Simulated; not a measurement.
# Cd4SbO: a trial structure relaxed, part 3 of 3

Where does this trial cell of Cd4SbO go when cell and atoms are let free?

DFT PBE, scalar-relativistic, plane waves, PAW.

## 4. Full relaxation

The end of the coarse run is made exact in the group found at a tolerance of 0.06 Å and reduced to its primitive cell.

Contents of input.yaml:

```yaml
crystal:
  lattice:
    - [5.7316940891, 0.0, 0.0]
    - [0.0, 5.7316940891, 0.0]
    - [0.0, 0.0, 5.7316940891]
  atoms:
    - { symbol: Cd, position: [0.2199694063, 0.2199694063, 0.2199694063] }
    - { symbol: Cd, position: [0.2199694063, 0.7800305937, 0.7800305937] }
    - { symbol: Cd, position: [0.7800305937, 0.7800305937, 0.2199694063] }
    - { symbol: Cd, position: [0.7800305937, 0.2199694063, 0.7800305937] }
    - { symbol: Sb, position: [0.5, 0.5, 0.5] }
    - { symbol: O, position: [0.0, 0.0, 0.0] }
basis:
  ecutwfc: 420
kpoints:
  mp_grid: { grid: [8, 8, 8] }
hamiltonian:
  xc: pbe
scf:
  occupations: { method: gaussian, width: 0.1 }
output:
  forces: true
  stress: true
  eigenvalues: true
  write_density: true
  write_potential: true
  elf: true
  volumetric_format: npy
relax:
  adjacent_minimum: "off"
  f_tol: 0.01
  max_steps: 80
  cell: { stress_tol: 0.05 }
```

Started as:

```sh
> dft run input.yaml --threads 1 --pin off --max-ram 2560MiB --backend cpu --events-out ev --progress --plain --runs-dir out
```

Standard output, cut to the lines that bear on the results:

```text
Warning: RAYON_NUM_THREADS=1 ignored (pool sized by the plan → 1); use --threads N
[...]
Pseudopotentials: kind: paw
Pseudopotential: Cd, paw, valence charge 20, recommended cutoff 420 eV (normal), Cd.paw
Pseudopotential: Sb, paw, valence charge 15, recommended cutoff 420 eV (normal), Sb.paw
Pseudopotential: O, paw, valence charge 6, recommended cutoff 420 eV (normal), O.paw
Functional definition: PBE
[...]
Crystal: 6 atoms, lattice volume = 188.299 Å³
[...]
  cell:  # Å, volume = 188.2994 Å³
    - [5.7316940891, 0.0, 0.0]
    - [0.0, 5.7316940891, 0.0]
    - [0.0, 0.0, 5.7316940891]
  atoms:
    - { symbol: Cd, position: [0.2199694063, 0.2199694063, 0.2199694063] }
    - { symbol: Cd, position: [0.2199694063, 0.7800305937000002, 0.7800305937000002] }
    - { symbol: Cd, position: [0.7800305937000002, 0.7800305937000002, 0.2199694063] }
    - { symbol: Cd, position: [0.7800305937000002, 0.2199694063, 0.7800305937000002] }
    - { symbol: Sb, position: [0.5, 0.5, 0.5] }
    - { symbol: O, position: [0.0, 0.0, 0.0] }
```

Run time: 85 s. Hardware: 1 thread of Intel Xeon at 2.70GHz, shared host; peak memory 0.62 GiB.

Step by step:

| step | E - E(step 1) (eV/cell) | largest force component (eV/Å) | pressure (GPa) | volume (Å³) |
| --- | --- | --- | --- | --- |
| 1 | 0.0000 | 0.0085 | -0.02 | 188.30 |
| 2 | 0.0000 | 0.0085 | -0.02 | 188.30 |

Step 1 is the start. Step 2 repeats the geometry before it on a plane-wave basis chosen anew for that cell, so its energy need not be comparable with the rows above.

|  | before | after | change |
| --- | --- | --- | --- |
| a (Å) | 5.732 | 5.732 | 0.0 % |
| b (Å) | 5.732 | 5.732 | 0.0 % |
| c (Å) | 5.732 | 5.732 | 0.0 % |
| volume (Å³/atom) | 31.38 | 31.38 | 0.0 % |
| shortest distance (Å) | 2.184 | 2.184 | 0.0 % |
| space group (0.01 Å) | P-43m | P-43m | same |

The run keeps the 24 symmetry operations of the start, so it could not have lowered the symmetry.

Density in a lattice plane of the grid's cell (edges 5.73 and 5.73 Å, at 0.220 of the third edge), which holds Cd.

Ten even steps from ' ' (0.02 e/Å³) to '@' (23.15 e/Å³):
```
                                                
                                    ......      
                                ..::==++--..    
                                ..++%%@@**--    
                                ..==%%@@**::    
                                  ::====--..    
                                      ..        
                                                
                                                
                                                
                                                
                                                
          ..                                    
      ..--====::                                
      ::**@@%%==..                              
      --**@@%%++..                              
      ..--++==::..                              
        ......                                  
                                                
                                                
```
Columns run along the first of these edges and rows up along the second, over one cell in 24 and 20 even steps from the bottom left corner. Atoms in the plane (fractional): Cd at (0.22, 0.22), Cd at (0.78, 0.78).

ELF in the same plane.

Values, 12 rows by 12 columns:
```
0.15 0.13 0.09 0.10 0.10 0.09 0.13 0.18 0.26 0.38 0.33 0.16
0.13 0.09 0.05 0.05 0.06 0.10 0.18 0.20 0.43 0.70 0.64 0.33
0.16 0.10 0.05 0.04 0.06 0.14 0.23 0.21 0.45 0.80 0.70 0.38
0.17 0.10 0.06 0.06 0.11 0.21 0.31 0.24 0.29 0.45 0.43 0.26
0.13 0.09 0.10 0.14 0.21 0.31 0.39 0.36 0.24 0.21 0.20 0.18
0.10 0.13 0.18 0.23 0.31 0.39 0.41 0.39 0.31 0.23 0.18 0.13
0.13 0.18 0.20 0.21 0.24 0.36 0.39 0.31 0.21 0.14 0.10 0.09
0.17 0.26 0.43 0.45 0.29 0.24 0.31 0.21 0.11 0.06 0.06 0.10
0.16 0.38 0.70 0.80 0.45 0.21 0.23 0.14 0.06 0.04 0.05 0.10
0.13 0.33 0.64 0.70 0.43 0.20 0.18 0.10 0.06 0.05 0.05 0.09
0.15 0.16 0.33 0.38 0.26 0.18 0.13 0.09 0.10 0.10 0.09 0.13
0.21 0.15 0.13 0.16 0.17 0.13 0.10 0.13 0.17 0.16 0.13 0.15
```
Columns run along the first of these edges and rows up along the second, over one cell in 12 and 12 even steps from the bottom left corner. Atoms in the plane (fractional): Cd at (0.22, 0.22), Cd at (0.78, 0.78).

Both are smooth fields of the valence electrons: close to the nuclei they are not physical.

Maxima of ELF outside the ion cores: 0.82 in the shell around O, 0.6 Å from O; 0.55 beside Sb, off the lines to its neighbours, 1.3 Å from Sb.

## 5. Results

This closing draws on all 3 parts. Changes of volume or cell count from the first structure of part 1.

| quantity | value |
| --- | --- |
| symmetry at the end (tolerance 0.05 Å) | space group P-43m (No. 215) |
| conventional cell | a = 5.732 Å, b = 5.732 Å, c = 5.732 Å, α = 90.00°, β = 90.00°, γ = 90.00° |
| volume | 31.38 Å³/atom |
| energy over the elements (uncorrected; H, N, O, F and Cl as molecules) | -0.03 eV/atom |
| gap on the mesh | none (metal) |

**Reading.** The space group P-43m (No. 215) is kept, and the volume per atom grows by 64.6 % from the first guess. The formation energy of this structure is too near zero to say whether it is bound against the elements. No finished test with a distortion of lower symmetry is shown, so the end may be a saddle point. The runs treat Sb without spin-orbit coupling. Spin polarisation is off in the runs that give these values; a magnetic solution could lie lower. Where forces pass 15 eV/Å atoms stand far too close, the PAW spheres overlap strongly and those numbers are rough.
